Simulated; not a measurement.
# An O vacancy in beta-gallia Al2O3, 119 atoms, charge 0

Wanted: path and barrier of the jump (PBEsol and HSE06).

Program: an electronic-structure code, PAW, plane waves. These are calculated values, not measurements.

### Step 1. The starting cell

119 atoms (48 Al, 71 O); a = 11.813 Å, b = 8.757 Å, c = 11.270 Å, α = 90.00°, β = 104.07°, γ = 90.00°. All atoms were shaken off their sites by about 0.02 Å along each axis. Defect site 1: (0.495, 0.333, 0.628).

Plan of the steps: (2) PBEsol relaxation at the single k point (¼, ¼, ¼), on 1 × NVIDIA GB200 with 8 threads of Arm Neoverse-V2; (3) HSE06 single point at the single k point (¼, ¼, ¼), on 1 × NVIDIA GB200 with 8 threads of Arm Neoverse-V2; (4) PBEsol band at the single k point (¼, ¼, ¼), on 1 × NVIDIA GB200 with 8 threads of Arm Neoverse-V2; (5) HSE06 single point at the single k point (¼, ¼, ¼), on 1 × NVIDIA GB200 with 8 threads of Arm Neoverse-V2.

### Step 2. Relaxation of the positions (PBEsol)

File in.yaml:

```yaml
crystal:
  lattice:
    - [11.812517, 0.000000, -0.029897]
    - [0.000000, 8.757462, 0.000000]
    - [-2.711616, 0.000000, 10.939057]
  atoms:
    - { symbol: Al, position: [0.408780, 0.166853, 0.100631] }
    - { symbol: Al, position: [0.409676, 0.171783, 0.601117] }
    - { symbol: Al, position: [0.406047, 0.500540, 0.101002] }
    - { symbol: Al, position: [0.409031, 0.498609, 0.600186] }
    - { symbol: Al, position: [0.411929, 0.834416, 0.098706] }
    - { symbol: Al, position: [0.407567, 0.829106, 0.603172] }
    - { symbol: Al, position: [0.159688, 0.170633, 0.161624] }
    - { symbol: Al, position: [0.162172, 0.167272, 0.659280] }
    - { symbol: Al, position: [0.157999, 0.504530, 0.156329] }
    - { symbol: Al, position: [0.157639, 0.499659, 0.659067] }
    - { symbol: Al, position: [0.156801, 0.831794, 0.158413] }
    - { symbol: Al, position: [0.158843, 0.832366, 0.657501] }
    - { symbol: Al, position: [0.090144, 0.000907, 0.401284] }
    - { symbol: Al, position: [0.092076, 0.001185, 0.900025] }
    - { symbol: Al, position: [0.088833, 0.335479, 0.396579] }
    - { symbol: Al, position: [0.090397, 0.336015, 0.896490] }
    - { symbol: Al, position: [0.090605, 0.668518, 0.394023] }
    - { symbol: Al, position: [0.093409, 0.665467, 0.897877] }
    - { symbol: Al, position: [0.908231, 0.998637, 0.103460] }
    - { symbol: Al, position: [0.912508, 0.003667, 0.601886] }
    - { symbol: Al, position: [0.910032, 0.331997, 0.102297] }
    - { symbol: Al, position: [0.906644, 0.334936, 0.601594] }
    - { symbol: Al, position: [0.909294, 0.664821, 0.102847] }
    - { symbol: Al, position: [0.910887, 0.669467, 0.604728] }
    - { symbol: Al, position: [0.657400, 0.003016, 0.158214] }
    - { symbol: Al, position: [0.656821, 0.001047, 0.659800] }
    - { symbol: Al, position: [0.658088, 0.328766, 0.155562] }
    - { symbol: Al, position: [0.659354, 0.328752, 0.662820] }
    - { symbol: Al, position: [0.658669, 0.668507, 0.159964] }
    - { symbol: Al, position: [0.658212, 0.665301, 0.657879] }
    - { symbol: Al, position: [0.340939, 0.993943, 0.339097] }
    - { symbol: Al, position: [0.343546, 0.999137, 0.841472] }
    - { symbol: Al, position: [0.342262, 0.333889, 0.340857] }
    - { symbol: Al, position: [0.343141, 0.332300, 0.840397] }
    - { symbol: Al, position: [0.340081, 0.667807, 0.342180] }
    - { symbol: Al, position: [0.344423, 0.670166, 0.842960] }
    - { symbol: Al, position: [0.590724, 0.167189, 0.398479] }
    - { symbol: Al, position: [0.587972, 0.170091, 0.898041] }
    - { symbol: Al, position: [0.590891, 0.499874, 0.398725] }
    - { symbol: Al, position: [0.592277, 0.502245, 0.897369] }
    - { symbol: Al, position: [0.594427, 0.834295, 0.398312] }
    - { symbol: Al, position: [0.592292, 0.834559, 0.899307] }
    - { symbol: Al, position: [0.844415, 0.165220, 0.342325] }
    - { symbol: Al, position: [0.840000, 0.165661, 0.837646] }
    - { symbol: Al, position: [0.841706, 0.501209, 0.342279] }
    - { symbol: Al, position: [0.841208, 0.501865, 0.841165] }
    - { symbol: Al, position: [0.841385, 0.836059, 0.343043] }
    - { symbol: Al, position: [0.838076, 0.832673, 0.841028] }
    - { symbol: O, position: [0.336130, 0.165385, 0.443190] }
    - { symbol: O, position: [0.337921, 0.161482, 0.946530] }
    - { symbol: O, position: [0.340725, 0.496438, 0.444928] }
    - { symbol: O, position: [0.337085, 0.498517, 0.943338] }
    - { symbol: O, position: [0.337690, 0.836153, 0.444597] }
    - { symbol: O, position: [0.336917, 0.832176, 0.942714] }
    - { symbol: O, position: [0.329889, 0.166915, 0.221058] }
    - { symbol: O, position: [0.326938, 0.164282, 0.713109] }
    - { symbol: O, position: [0.328034, 0.497588, 0.218912] }
    - { symbol: O, position: [0.327746, 0.495412, 0.716109] }
    - { symbol: O, position: [0.326025, 0.833768, 0.219283] }
    - { symbol: O, position: [0.325531, 0.833323, 0.719635] }
    - { symbol: O, position: [0.005292, 0.172233, 0.371638] }
    - { symbol: O, position: [0.005478, 0.167527, 0.869997] }
    - { symbol: O, position: [0.005098, 0.497989, 0.370852] }
    - { symbol: O, position: [0.002933, 0.501014, 0.873144] }
    - { symbol: O, position: [0.001475, 0.834224, 0.368525] }
    - { symbol: O, position: [0.001698, 0.835900, 0.870351] }
    - { symbol: O, position: [0.164286, 0.001912, 0.055002] }
    - { symbol: O, position: [0.162184, 0.004632, 0.551927] }
    - { symbol: O, position: [0.159343, 0.333528, 0.054661] }
    - { symbol: O, position: [0.163429, 0.335263, 0.554405] }
    - { symbol: O, position: [0.164729, 0.663431, 0.058535] }
    - { symbol: O, position: [0.160901, 0.668398, 0.553840] }
    - { symbol: O, position: [0.836510, 0.000376, 0.445525] }
    - { symbol: O, position: [0.839081, 0.996367, 0.946681] }
    - { symbol: O, position: [0.840149, 0.330930, 0.446767] }
    - { symbol: O, position: [0.837361, 0.335442, 0.944787] }
    - { symbol: O, position: [0.840537, 0.668165, 0.445385] }
    - { symbol: O, position: [0.836392, 0.663684, 0.945000] }
    - { symbol: O, position: [0.175063, 0.998054, 0.281837] }
    - { symbol: O, position: [0.173312, 0.995939, 0.783495] }
    - { symbol: O, position: [0.173728, 0.333515, 0.279868] }
    - { symbol: O, position: [0.174244, 0.330214, 0.782518] }
    - { symbol: O, position: [0.172617, 0.661420, 0.284658] }
    - { symbol: O, position: [0.174102, 0.664556, 0.783339] }
    - { symbol: O, position: [0.824094, 0.000608, 0.214444] }
    - { symbol: O, position: [0.826949, 0.003024, 0.717671] }
    - { symbol: O, position: [0.826478, 0.329730, 0.216013] }
    - { symbol: O, position: [0.827519, 0.333711, 0.716613] }
    - { symbol: O, position: [0.827705, 0.666703, 0.216547] }
    - { symbol: O, position: [0.824634, 0.668155, 0.717179] }
    - { symbol: O, position: [0.495549, 0.004222, 0.129761] }
    - { symbol: O, position: [0.495467, 0.002879, 0.629904] }
    - { symbol: O, position: [0.496105, 0.335115, 0.129851] }
    - { symbol: O, position: [0.494408, 0.667818, 0.126231] }
    - { symbol: O, position: [0.493632, 0.666375, 0.627517] }
    - { symbol: O, position: [0.504868, 0.000937, 0.368043] }
    - { symbol: O, position: [0.505297, 0.998770, 0.872766] }
    - { symbol: O, position: [0.503633, 0.333758, 0.369743] }
    - { symbol: O, position: [0.510560, 0.332873, 0.875568] }
    - { symbol: O, position: [0.507879, 0.665469, 0.373190] }
    - { symbol: O, position: [0.506226, 0.669651, 0.874166] }
    - { symbol: O, position: [0.665146, 0.163839, 0.055252] }
    - { symbol: O, position: [0.663142, 0.163773, 0.555052] }
    - { symbol: O, position: [0.662988, 0.500871, 0.054372] }
    - { symbol: O, position: [0.660728, 0.498111, 0.555516] }
    - { symbol: O, position: [0.661395, 0.836516, 0.056577] }
    - { symbol: O, position: [0.660238, 0.835587, 0.556169] }
    - { symbol: O, position: [0.675077, 0.166496, 0.285087] }
    - { symbol: O, position: [0.671982, 0.167971, 0.783278] }
    - { symbol: O, position: [0.673346, 0.500313, 0.285561] }
    - { symbol: O, position: [0.669692, 0.500571, 0.782902] }
    - { symbol: O, position: [0.671988, 0.831681, 0.284136] }
    - { symbol: O, position: [0.675364, 0.836005, 0.783413] }
    - { symbol: O, position: [0.992936, 0.161889, 0.124775] }
    - { symbol: O, position: [0.994019, 0.165226, 0.628811] }
    - { symbol: O, position: [0.993841, 0.500814, 0.129965] }
    - { symbol: O, position: [0.996213, 0.502367, 0.632506] }
    - { symbol: O, position: [0.994126, 0.836649, 0.129060] }
    - { symbol: O, position: [0.991550, 0.833725, 0.628852] }
  symmetry: { detect: false }
kpoints:
  mp_grid: { grid: [1, 1, 1], shift: [0.25, 0.25, 0.25] }
hamiltonian:
  xc: pbesol
scf:
  occupations: { method: fermi_dirac, width: 0.01 }
relax:
  f_tol: 0.03
  max_steps: 80
  escape_saddle: false
  adjacent_minimum: "off"
output:
  forces: true
  eigenvalues: true
  populations: true
```

Launch:

```sh
$ dft run in.yaml --threads 8 --pin off --max-ram 118750MiB --runs-dir r --events-out ev --progress --plain --backend cuda --devices 0, --max-vram 170GiB
```

From the report of the run (the log itself wasn't saved):

| item | value |
| --- | --- |
| plane waves | 22079 |
| k points | 1 |
| bands | 404 |
| electrons | 570 |
| SCF iterations of the last step | 6 |
| free energy (eV) | -65177.1300 |
| E at zero smearing (eV) | -65177.1300 |
| Fermi energy (eV) | 9.903 |
| largest force (eV/Å) | 0.015 on atom 38 |

Run time: 5.8 s. Hardware: 1 × NVIDIA GB200 with 8 threads of Arm Neoverse-V2, shared host; peak host memory 1.9 GiB.

Step by step:

| accepted step | energy change (eV) | largest force component (eV/Å) | SCF cycles |
| --- | --- | --- | --- |
| 1 | 0.000 | 2.011 | 6 |
| 2 | -1.042 | 1.151 | 5 |
| 3 | -1.628 | 0.296 | 5 |
| 4 | -1.647 | 0.091 | 5 |
| 5 | -1.649 | 0.047 | 6 |
| 6 | -1.649 | 0.015 | 6 |

Largest shifts, less the median shift:

| atom | shift (Å) | dx | dy | dz |
| --- | --- | --- | --- | --- |
| Al4 | 0.139 | 0.071 | -0.114 | 0.038 |
| Al2 | 0.113 | 0.066 | 0.088 | 0.028 |
| O99 | 0.098 | -0.041 | 0.007 | -0.088 |
| O103 | 0.083 | -0.066 | 0.050 | 0.003 |
| Al31 | 0.071 | 0.008 | 0.059 | 0.040 |
| Al28 | 0.064 | 0.039 | 0.044 | -0.025 |
| O114 | 0.061 | 0.015 | 0.044 | 0.039 |
| Al22 | 0.059 | 0.058 | -0.010 | 0.003 |

The shell about the vacant site (Å):

| atom | before (Å) | after (Å) | own shift (Å) |
| --- | --- | --- | --- |
| Al2 | 1.721 | 1.611 | 0.110 |
| Al4 | 1.753 | 1.613 | 0.140 |
| Al28 | 1.885 | 1.916 | 0.061 |
| O99 | 2.747 | 2.668 | 0.099 |
| O103 | 2.762 | 2.682 | 0.083 |
| O105 | 2.715 | 2.684 | 0.038 |
| O109 | 2.782 | 2.778 | 0.015 |
| O111 | 2.772 | 2.779 | 0.041 |

Top filled level 7.977 eV, lowest empty level 11.828 eV: 3.85 eV apart at the single k point (¼, ¼, ¼).

### Step 3. HSE06 single point

File in.yaml:

```yaml
crystal:
  lattice:
    - [11.812517, 0.000000, -0.029897]
    - [0.000000, 8.757462, 0.000000]
    - [-2.711616, 0.000000, 10.939057]
  atoms:
    - { symbol: Al, position: [0.408895, 0.166723, 0.101813] }
    - { symbol: Al, position: [0.415647, 0.181571, 0.603597] }
    - { symbol: Al, position: [0.408954, 0.500140, 0.101824] }
    - { symbol: Al, position: [0.415639, 0.485335, 0.603610] }
    - { symbol: Al, position: [0.408857, 0.833444, 0.101905] }
    - { symbol: Al, position: [0.409738, 0.833449, 0.602482] }
    - { symbol: Al, position: [0.158139, 0.166669, 0.158866] }
    - { symbol: Al, position: [0.159492, 0.166462, 0.658358] }
    - { symbol: Al, position: [0.158162, 0.500217, 0.158856] }
    - { symbol: Al, position: [0.159483, 0.500440, 0.658350] }
    - { symbol: Al, position: [0.158330, 0.833459, 0.159166] }
    - { symbol: Al, position: [0.158326, 0.833447, 0.658801] }
    - { symbol: Al, position: [0.090605, 0.000000, 0.398327] }
    - { symbol: Al, position: [0.091262, 0.999897, 0.898115] }
    - { symbol: Al, position: [0.090571, 0.333443, 0.398106] }
    - { symbol: Al, position: [0.091162, 0.333454, 0.898045] }
    - { symbol: Al, position: [0.090584, 0.666882, 0.398313] }
    - { symbol: Al, position: [0.091245, 0.667043, 0.898124] }
    - { symbol: Al, position: [0.908937, 0.000068, 0.101911] }
    - { symbol: Al, position: [0.909453, 0.000194, 0.602163] }
    - { symbol: Al, position: [0.909219, 0.333439, 0.101859] }
    - { symbol: Al, position: [0.911415, 0.333459, 0.601801] }
    - { symbol: Al, position: [0.908984, 0.666820, 0.101919] }
    - { symbol: Al, position: [0.909455, 0.666734, 0.602151] }
    - { symbol: Al, position: [0.657854, 0.000121, 0.158859] }
    - { symbol: Al, position: [0.656013, 0.999954, 0.658749] }
    - { symbol: Al, position: [0.658004, 0.333436, 0.158903] }
    - { symbol: Al, position: [0.661971, 0.333472, 0.660506] }
    - { symbol: Al, position: [0.657857, 0.666774, 0.158821] }
    - { symbol: Al, position: [0.656011, 0.666935, 0.658747] }
    - { symbol: Al, position: [0.342274, 0.000362, 0.342684] }
    - { symbol: Al, position: [0.342440, 0.000334, 0.840547] }
    - { symbol: Al, position: [0.341568, 0.333476, 0.341869] }
    - { symbol: Al, position: [0.341513, 0.333437, 0.840145] }
    - { symbol: Al, position: [0.342283, 0.666561, 0.342690] }
    - { symbol: Al, position: [0.342429, 0.666608, 0.840582] }
    - { symbol: Al, position: [0.589776, 0.166878, 0.397296] }
    - { symbol: Al, position: [0.590678, 0.166701, 0.898371] }
    - { symbol: Al, position: [0.589789, 0.500022, 0.397302] }
    - { symbol: Al, position: [0.590593, 0.500173, 0.898355] }
    - { symbol: Al, position: [0.590629, 0.833451, 0.397954] }
    - { symbol: Al, position: [0.591060, 0.833444, 0.898894] }
    - { symbol: Al, position: [0.841904, 0.166778, 0.341422] }
    - { symbol: Al, position: [0.842825, 0.166457, 0.841561] }
    - { symbol: Al, position: [0.841910, 0.500097, 0.341404] }
    - { symbol: Al, position: [0.842831, 0.500442, 0.841572] }
    - { symbol: Al, position: [0.841634, 0.833438, 0.341630] }
    - { symbol: Al, position: [0.841595, 0.833443, 0.840994] }
    - { symbol: O, position: [0.340556, 0.167191, 0.445873] }
    - { symbol: O, position: [0.338963, 0.167116, 0.945038] }
    - { symbol: O, position: [0.340548, 0.499741, 0.445897] }
    - { symbol: O, position: [0.339010, 0.499800, 0.945052] }
    - { symbol: O, position: [0.339190, 0.833468, 0.445590] }
    - { symbol: O, position: [0.338646, 0.833466, 0.945060] }
    - { symbol: O, position: [0.326526, 0.166804, 0.216961] }
    - { symbol: O, position: [0.327713, 0.166817, 0.717434] }
    - { symbol: O, position: [0.326553, 0.500076, 0.216954] }
    - { symbol: O, position: [0.327711, 0.500092, 0.717426] }
    - { symbol: O, position: [0.326682, 0.833457, 0.217327] }
    - { symbol: O, position: [0.327075, 0.833443, 0.717460] }
    - { symbol: O, position: [0.004585, 0.166713, 0.371585] }
    - { symbol: O, position: [0.005141, 0.166582, 0.871600] }
    - { symbol: O, position: [0.004579, 0.500167, 0.371555] }
    - { symbol: O, position: [0.005142, 0.500335, 0.871593] }
    - { symbol: O, position: [0.004322, 0.833452, 0.371624] }
    - { symbol: O, position: [0.004556, 0.833476, 0.871444] }
    - { symbol: O, position: [0.161496, 0.999973, 0.054955] }
    - { symbol: O, position: [0.160979, 0.999599, 0.554776] }
    - { symbol: O, position: [0.161352, 0.333447, 0.054865] }
    - { symbol: O, position: [0.160866, 0.333463, 0.554631] }
    - { symbol: O, position: [0.161484, 0.666937, 0.054956] }
    - { symbol: O, position: [0.160948, 0.667319, 0.554770] }
    - { symbol: O, position: [0.837527, 0.000411, 0.445658] }
    - { symbol: O, position: [0.837755, 0.000268, 0.944902] }
    - { symbol: O, position: [0.838200, 0.333442, 0.445722] }
    - { symbol: O, position: [0.838585, 0.333449, 0.944797] }
    - { symbol: O, position: [0.837537, 0.666459, 0.445637] }
    - { symbol: O, position: [0.837782, 0.666625, 0.944924] }
    - { symbol: O, position: [0.173234, 0.000252, 0.283363] }
    - { symbol: O, position: [0.173513, 0.000035, 0.782982] }
    - { symbol: O, position: [0.172979, 0.333459, 0.283045] }
    - { symbol: O, position: [0.173194, 0.333446, 0.782797] }
    - { symbol: O, position: [0.173238, 0.666625, 0.283381] }
    - { symbol: O, position: [0.173514, 0.666868, 0.782994] }
    - { symbol: O, position: [0.826549, 0.000359, 0.217280] }
    - { symbol: O, position: [0.825523, 0.001051, 0.716405] }
    - { symbol: O, position: [0.826704, 0.333434, 0.217181] }
    - { symbol: O, position: [0.827789, 0.333458, 0.716549] }
    - { symbol: O, position: [0.826568, 0.666541, 0.217261] }
    - { symbol: O, position: [0.825530, 0.665862, 0.716410] }
    - { symbol: O, position: [0.495124, 0.000120, 0.128425] }
    - { symbol: O, position: [0.494241, 0.003476, 0.629088] }
    - { symbol: O, position: [0.495136, 0.333421, 0.128017] }
    - { symbol: O, position: [0.495124, 0.666791, 0.128438] }
    - { symbol: O, position: [0.494243, 0.663427, 0.629054] }
    - { symbol: O, position: [0.505179, 0.999896, 0.371106] }
    - { symbol: O, position: [0.505619, 0.999964, 0.872354] }
    - { symbol: O, position: [0.504577, 0.333454, 0.371078] }
    - { symbol: O, position: [0.505028, 0.333404, 0.867443] }
    - { symbol: O, position: [0.505188, 0.666982, 0.371119] }
    - { symbol: O, position: [0.505609, 0.666941, 0.872323] }
    - { symbol: O, position: [0.661655, 0.167187, 0.054827] }
    - { symbol: O, position: [0.657446, 0.169221, 0.555252] }
    - { symbol: O, position: [0.661607, 0.499710, 0.054807] }
    - { symbol: O, position: [0.657473, 0.497682, 0.555246] }
    - { symbol: O, position: [0.662351, 0.833442, 0.055339] }
    - { symbol: O, position: [0.660242, 0.833449, 0.555023] }
    - { symbol: O, position: [0.673191, 0.167033, 0.283122] }
    - { symbol: O, position: [0.672566, 0.168748, 0.782400] }
    - { symbol: O, position: [0.673186, 0.499869, 0.283109] }
    - { symbol: O, position: [0.672560, 0.498167, 0.782426] }
    - { symbol: O, position: [0.673339, 0.833443, 0.283092] }
    - { symbol: O, position: [0.672889, 0.833460, 0.783061] }
    - { symbol: O, position: [0.994867, 0.166653, 0.128314] }
    - { symbol: O, position: [0.995786, 0.166205, 0.628771] }
    - { symbol: O, position: [0.994875, 0.500229, 0.128293] }
    - { symbol: O, position: [0.995774, 0.500719, 0.628759] }
    - { symbol: O, position: [0.994849, 0.833463, 0.128375] }
    - { symbol: O, position: [0.994823, 0.833462, 0.628977] }
  symmetry: { detect: false }
kpoints:
  mp_grid: { grid: [1, 1, 1], shift: [0.25, 0.25, 0.25] }
hamiltonian:
  xc: hse06
scf:
  occupations: { method: fermi_dirac, width: 0.01 }
output:
  forces: true
  eigenvalues: true
  populations: true
  eigenstates: { kpoints: [[0.25, 0.25, 0.25]], e_range: [-6.0, 6.0], localisation: true }
```

Launch:

```sh
$ dft run in.yaml --threads 8 --pin off --max-ram 118750MiB --runs-dir r --events-out ev --progress --plain --backend cuda --devices 0, --max-vram 170GiB
```

The log of this run was not kept. Its report gave:

| item | value |
| --- | --- |
| plane waves | 22079 |
| k points | 1 |
| bands | 404 |
| electrons | 570 |
| SCF iterations | 13 |
| outer exchange loops | 2 |
| free energy (eV) | -66278.2487 |
| E at zero smearing (eV) | -66278.2487 |
| Fermi energy (eV) | 9.904 |
| largest force (eV/Å) | 0.218 on atom 4 |

It took 25 s on 1 × NVIDIA GB200 with 8 threads of Arm Neoverse-V2, shared host; peak host memory 4 GiB.

Spacing of the frontier levels at the single k point (¼, ¼, ¼): 5.15 eV (7.327 to 12.482 eV).

Frontier states and how far they spread:

| level (eV) | spin | filling | atoms sharing it | main element | its share | largest atom |
| --- | --- | --- | --- | --- | --- | --- |
| 0.00 | both | 2.00 | 6.4 | Al | 0.64 | Al2 (0.26) |
| 5.15 | both | 0.00 | 20.2 | Al | 0.53 | Al28 (0.14) |
| 5.54 | both | 0.00 | 46.5 | O | 0.53 | – |


[end of part 1 of 2]
